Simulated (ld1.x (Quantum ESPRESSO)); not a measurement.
# Dy: related potentials compared

Aim: generate and test one potential in full, then change a few of its settings and see what happens to hardness, ghosts and transferability.

The numbers are computed with ld1.x (Quantum ESPRESSO) 7.5 (PBE, scalar-relativistic, spin-unpolarised reference atom).

**1. The design**

The settings as typed:

```
element                 : dysprosium (Dy, Z = 66)
type                    : ultrasoft
frozen core             : [Kr] 4d10
valence charge          : 20
reference configuration : 4f10 5s2 5p6 5d0 6s2 6p0
partial waves           : 5s (bound): rcut 2.05, rcutus 2.70 bohr; 6s (bound): rcut 2.05, rcutus 2.70 bohr; 5p (bound): rcut 2.05, rcutus 2.35 bohr; 6p (bound, empty): rcut 2.05, rcutus 2.35 bohr; 5d (bound, empty): rcut 2.55, rcutus 3.10 bohr; 5d channel at -0.13 Ry: rcut 2.55, rcutus 3.10 bohr; 4f (bound): rcut 1.00, rcutus 1.15 bohr; 4f channel at 1.55 Ry: rcut 1.00, rcutus 1.15 bohr
local potential         : all-electron potential smoothed inside 1.45 bohr (lloc = -1)
core correction         : Bessel-smoothed model core, default radius (core density twice the valence density)
augmentation charge     : PSQ, inside the norm-conserving radii
```

The nodes and maxima of the atom's own shells, from an earlier all-electron run, set the scale for the radii.

All-electron outer shells of the reference configuration (PBE, scalar-relativistic, ld1.x):

| shell | level (eV) | outermost node (bohr) | outermost maximum (bohr) |
| --- | --- | --- | --- |
| 4p | -291.60 | 0.28 | 0.51 |
| 4d | -153.01 | 0.26 | 0.53 |
| 5s | -48.92 | 0.63 | 1.16 |
| 5p | -25.35 | 0.67 | 1.33 |
| 6s | -3.75 | 1.57 | 3.48 |
| 4f | -3.11 | – | 0.54 |
| 5d | -1.17 | 0.76 | 2.11 |
| 6p | -1.16 | 1.93 | 4.82 |

**2. The first potential**

Dy.in reads:

```
 &input
   title='Dy', zed=66., rel=1, dft='PBE', iswitch=3,
   config='[Xe] 4f10 5d0 6s2 6p0',
   nld=4, rlderiv=3.35, eminld=-6.0, emaxld=5.0, deld=0.02
 /
 &inputp
   pseudotype=3, tm=.true., lloc=-1, rcloc=1.45,
   nlcc=.true., new_core_ps=.true.,
   which_augfun='PSQ', rmatch_augfun_nc=.true.,
   file_pseudopw='Dy.UPF', file_wfcaegen='ae.wfc', file_wfcncgen='nc.wfc', file_beta='beta', file_chi='chi', file_wfcusgen='us.wfc'
 /
8
5S  1  0   2.00   0.00  2.05  2.70  0.0
6S  2  0   2.00   0.00  2.05  2.70  0.0
5P  2  1   6.00   0.00  2.05  2.35  0.0
6P  3  1   0.00   0.00  2.05  2.35  0.0
5D  3  2   0.00   0.00  2.55  3.10  0.0
5D  3  2   0.00  -0.13  2.55  3.10  0.0
4F  4  3  10.00   0.00  1.00  1.15  0.0
4F  4  3   0.00   1.55  1.00  1.15  0.0
 &test
   configts(1)='4f10 5s2 5p6 5d0 6s2 6p0'
 /
```

Command:

```sh
$ ld1.x < Dy.in > Dy.out
```

The output, Dy.out (without the banner and most projector matrices):

```text
     Program LD1 v.7.5
     --------------------------- All-electron run ----------------------------

     Dy
     scalar relativistic calculation

     atomic number is 66.00
     dft =PBE   lsd =0 sic =0 latt =0  beta=0.20 tr2=1.0E-14
     Exchange-correlation= PBE
                           (   1   4   3   4   0   0   0)
     mesh =1265 r(mesh) = 100.51885 a.u. xmin = -7.00 dx = 0.01250
     1 Ry =  13.60569312 eV, c = 137.03599908

     n l     nl                  e(Ry)          e(Ha)          e(eV)
     1 0     1S 1( 2.00)     -3944.1473     -1972.0737    -53662.8578
     2 0     2S 1( 2.00)      -656.7874      -328.3937     -8936.0482
     2 1     2P 1( 6.00)      -582.7096      -291.3548     -7928.1676
     3 0     3S 1( 2.00)      -146.1942       -73.0971     -1989.0740
     3 1     3P 1( 6.00)      -123.4577       -61.7288     -1679.7271
     4 0     4S 1( 2.00)       -28.9153       -14.4576      -393.4120
     4 1     4P 1( 6.00)       -21.4321       -10.7160      -291.5981
     3 2     3D 1(10.00)       -94.2416       -47.1208     -1282.2229
     5 0     5S 1( 2.00)        -3.5954        -1.7977       -48.9178
     5 1     5P 1( 6.00)        -1.8631        -0.9315       -25.3485
     4 2     4D 1(10.00)       -11.2462        -5.6231      -153.0128
     4 3     4F 1(10.00)        -0.2284        -0.1142        -3.1081
     5 2     5D 1( 0.00)        -0.0860        -0.0430        -1.1706
     6 0     6S 1( 2.00)        -0.2753        -0.1377        -3.7460
     6 1     6P 1( 0.00)        -0.0852        -0.0426        -1.1592

     final scf error:  4.5E-15 reached in  29 iterations

     Etot =  -24314.518395 Ry,  -12157.259197 Ha, -330815.875713 eV

     Ekin =   26234.785417 Ry,   13117.392708 Ha,  356942.439526 eV
     Encl =  -59505.737388 Ry,  -29752.868694 Ha, -809616.801953 eV
     Eh   =    9482.429443 Ry,    4741.214722 Ha,  129015.025066 eV
     Exc  =    -525.995867 Ry,    -262.997934 Ha,   -7156.538353 eV

     normalization and overlap integrals

     s(1S/1S) =  1.000000  <r> =   0.0211  <r2> =    0.0006  r(max) =   0.0134
     s(2S/2S) =  1.000000  <r> =   0.0898  <r2> =    0.0095  r(max) =   0.0760
     s(2P/2P) =  1.000000  <r> =   0.0795  <r2> =    0.0077  r(max) =   0.0614
     s(3S/3S) =  1.000000  <r> =   0.2345  <r2> =    0.0628  r(max) =   0.2145
     s(3P/3P) =  1.000000  <r> =   0.2334  <r2> =    0.0631  r(max) =   0.2118
     s(4S/4S) =  1.000000  <r> =   0.5299  <r2> =    0.3169  r(max) =   0.4955
     s(4P/4P) =  1.000000  <r> =   0.5616  <r2> =    0.3588  r(max) =   0.5145
     s(3D/3D) =  1.000000  <r> =   0.2121  <r2> =    0.0528  r(max) =   0.1734
     s(5S/5S) =  1.000000  <r> =   1.3013  <r2> =    1.9082  r(max) =   1.1593
     s(5P/5P) =  1.000000  <r> =   1.5468  <r2> =    2.7304  r(max) =   1.3302
     s(4D/4D) =  1.000000  <r> =   0.6098  <r2> =    0.4317  r(max) =   0.5341
     s(4F/4F) =  1.000000  <r> =   0.8818  <r2> =    1.0934  r(max) =   0.5408
     s(5D/5D) =  1.000000  <r> =   3.5232  <r2> =   16.1394  r(max) =   2.1124
     s(6S/6S) =  1.000000  <r> =   4.1141  <r2> =   19.3101  r(max) =   3.4828
     s(6P/6P) =  1.000000  <r> =   5.9474  <r2> =   40.9488  r(max) =   4.8203

     ------------------------ End of All-electron run ------------------------

     --------------------- Generating US pseudopotential ---------------------

      Generating local potential from pseudized AE potential:
      Matching radius rcloc =   1.4500

      Local pseudo, rcloc= 1.434 Estimated cut-off energy=    12.14 Ry

      Computing core charge for nlcc:

       r > 0.75 : true rho core
      Core charge pseudized with two Bessel functions
      Integrated core pseudo-charge :  27.09
      Wfc-us  5S rcutus= 2.679  Estimated cut-off energy=     8.13 Ry
      Wfc-us  6S rcutus= 2.679  Estimated cut-off energy=    16.55 Ry
      Wfc-us  5P rcutus= 2.364  Estimated cut-off energy=    15.14 Ry
      Wfc-us  6P rcutus= 2.364  Estimated cut-off energy=    27.63 Ry
      Wfc-us  5D rcutus= 3.112  Estimated cut-off energy=    11.67 Ry
      Wfc-us  5D rcutus= 3.112  Estimated cut-off energy=    11.54 Ry
      Wfc-us  4F rcutus= 1.145  Estimated cut-off energy=   120.37 Ry
      Wfc-us  4F rcutus= 1.145  Estimated cut-off energy=   150.44 Ry

     Q pseudized with Bessel functions
     Expected ecutrho=     592.8085 due to l1=  3   l2=  3

     ------------------- End of pseudopotential generation -------------------

     [... the all-electron block is printed once more ...]


     Computing logarithmic derivative in   3.33381
     Computing logarithmic derivative in   3.33381
     Computing the partial wave expansion
     R is outside the sphere for l=    0 j= 0.00
     R is outside the sphere for l=    0 j= 0.00
     R is outside the sphere for l=    1 j= 0.00
     R is outside the sphere for l=    1 j= 0.00
     R is outside the sphere for l=    2 j= 0.00
     R is outside the sphere for l=    2 j= 0.00
     R is outside the sphere for l=    3 j= 0.00
     R is outside the sphere for l=    3 j= 0.00

     ---------------------- Testing the pseudopotential ----------------------

     Dy
     scalar relativistic calculation

     atomic number is 66.00   valence charge is 20.00
     dft =PBE   lsd =0 sic =0 latt =0  beta=0.20 tr2=1.0E-14
     mesh =1265 r(mesh) = 100.51885 xmin = -7.00 dx = 0.01250

     n l     nl             e AE (Ry)        e PS (Ry)    De AE-PS (Ry)
     4 3     4F   1(10.00)       -0.22844       -0.22838       -0.00006
     1 0     5S   1( 2.00)       -3.59539       -3.59528       -0.00011
     2 1     5P   1( 6.00)       -1.86308       -1.86298       -0.00011
     3 2     5D   1( 0.00)       -0.08603       -0.08599       -0.00005
     2 0     6S   1( 2.00)       -0.27532       -0.27530       -0.00002
     3 1     6P   1( 0.00)       -0.08520       -0.08519       -0.00001

     eps = 1.1E-15  iter = 12

     Etot =  -24314.518395 Ry,  -12157.259197 Ha, -330815.875713 eV
     Etotps =  -411.394074 Ry,    -205.697037 Ha,   -5597.301527 eV

     Ekin =     116.362364 Ry,      58.181182 Ha,    1583.190620 eV
     Encl =    -732.753754 Ry,    -366.376877 Ha,   -9969.622713 eV
     Ehrt =     288.393215 Ry,     144.196607 Ha,    3923.789581 eV
     Ecxc =    -155.226420 Ry,     -77.613210 Ha,   -2111.963032 eV
     (Ecc =    -106.618395 Ry,     -53.309198 Ha,   -1450.617164 eV)
     Epseu=      71.830520 Ry,      35.915260 Ha,     977.304017 eV

     ---------------------- End of pseudopotential test ----------------------
```

It took 2.2 s on 1 thread, shared host. (Generation and the later configuration tests together.)

Partial waves on a coarse radial grid (AE all-electron, PS pseudo):

| r (bohr) | 6p AE | 6p PS | 4f AE | 4f PS |
| --- | --- | --- | --- | --- |
| 0.155 | -0.0641 | -0.0179 | 0.2554 | 0.0064 |
| 0.310 | 0.0416 | -0.0672 | 0.8028 | 0.0849 |
| 0.465 | 0.0965 | -0.1361 | 1.0611 | 0.3093 |
| 0.620 | 0.0269 | -0.2084 | 1.0640 | 0.6114 |
| 0.775 | -0.0679 | -0.2677 | 0.9602 | 0.8117 |
| 0.930 | -0.1370 | -0.3016 | 0.8313 | 0.8161 |
| 1.085 | -0.1701 | -0.3040 | 0.7088 | 0.7090 |
| 1.240 | -0.1719 | -0.2762 | 0.6014 | 0.6014 |
| 1.395 | -0.1508 | -0.2253 | 0.5102 | 0.5102 |
| 1.550 | -0.1147 | -0.1613 | 0.4336 | 0.4336 |
| 1.705 | -0.0701 | -0.0940 | 0.3697 | 0.3697 |
| 1.860 | -0.0212 | -0.0305 | 0.3165 | 0.3165 |
| 2.015 | 0.0287 | 0.0265 | 0.2721 | 0.2721 |
| 2.170 | 0.0776 | 0.0774 | 0.2350 | 0.2350 |
| 2.325 | 0.1243 | 0.1243 | 0.2039 | 0.2039 |
| 2.480 | 0.1681 | 0.1681 | 0.1777 | 0.1777 |
| 2.635 | 0.2085 | 0.2085 | 0.1556 | 0.1556 |
| 2.790 | 0.2456 | 0.2456 | 0.1368 | 0.1368 |
| 2.945 | 0.2791 | 0.2791 | 0.1208 | 0.1208 |
| 3.100 | 0.3094 | 0.3094 | 0.1071 | 0.1071 |
| 3.255 | 0.3363 | 0.3363 | 0.0953 | 0.0953 |
| 3.410 | 0.3600 | 0.3600 | 0.0851 | 0.0851 |
| 3.565 | 0.3806 | 0.3806 | 0.0763 | 0.0763 |
| 3.720 | 0.3982 | 0.3982 | 0.0685 | 0.0685 |
| 3.875 | 0.4129 | 0.4129 | 0.0617 | 0.0617 |
| 4.030 | 0.4248 | 0.4248 | 0.0556 | 0.0556 |

**3. Configuration tests**

Dy.test.in reads:

```
 &input
   title='Dy', zed=66., rel=1, dft='PBE', iswitch=2,
   config='[Xe] 4f10 5d0 6s2 6p0'
 /
 &test
   file_pseudo='Dy.UPF', nconf=8,
   configts(1)='4f10 5s2 5p6 5d0 6s2 6p0',
   configts(2)='4f10 5s2 5p6 5d0 6s1 6p0',
   configts(3)='4f10 5s2 5p6 5d0 6s0 6p0',
   configts(4)='4f9 5s2 5p6 5d0 6s0 6p0',
   configts(5)='4f10 5s2 5p6 5d0 6s0 6p2',
   configts(6)='4f9 5s2 5p6 5d0 6s2 6p0',
   configts(7)='4f10 5s2 5p6 5d0 6s1 6p1',
   configts(8)='4f8 5s2 5p6 5d0 6s0 6p0'
 /
```

Command:

```sh
$ ld1.x < Dy.test.in > Dy.test.out
```

Dy.test.out, the pseudopotential blocks:

```text
     ---------------------- Testing the pseudopotential ----------------------

     Dy
     scalar relativistic calculation

     atomic number is 66.00   valence charge is 20.00
     dft =PBE   lsd =0 sic =0 latt =0  beta=0.20 tr2=1.0E-14
     mesh =1265 r(mesh) = 100.51885 xmin = -7.00 dx = 0.01250

     n l     nl             e AE (Ry)        e PS (Ry)    De AE-PS (Ry)
     4 3     4F   1(10.00)       -0.22844       -0.22838       -0.00006
     1 0     5S   1( 2.00)       -3.59539       -3.59528       -0.00011
     2 1     5P   1( 6.00)       -1.86308       -1.86298       -0.00011
     3 2     5D   1( 0.00)       -0.08603       -0.08599       -0.00005
     2 0     6S   1( 2.00)       -0.27532       -0.27530       -0.00002
     3 1     6P   1( 0.00)       -0.08520       -0.08519       -0.00001

     eps = 9.6E-16  iter = 12

     Etot =  -24314.518395 Ry,  -12157.259197 Ha, -330815.875713 eV
     Etotps =  -411.394074 Ry,    -205.697037 Ha,   -5597.301530 eV

     Ekin =     116.362364 Ry,      58.181182 Ha,    1583.190617 eV
     Encl =    -732.753754 Ry,    -366.376877 Ha,   -9969.622714 eV
     Ehrt =     288.393215 Ry,     144.196607 Ha,    3923.789582 eV
     Ecxc =    -155.226420 Ry,     -77.613210 Ha,   -2111.963032 eV
     (Ecc =    -106.618395 Ry,     -53.309198 Ha,   -1450.617164 eV)
     Epseu=      71.830520 Ry,      35.915260 Ha,     977.304017 eV

     ---------------------- End of pseudopotential test ----------------------
```

7 tests gave no usable energy difference (4f10 5s2 5p6 5d0 6s1 6p0; 4f10 5s2 5p6 5d0 6s0 6p0; 4f9 5s2 5p6 5d0 6s0 6p0; 4f10 5s2 5p6 5d0 6s0 6p2; others); the test run stopped with "negative norm?".

[end of part 1 of 2]
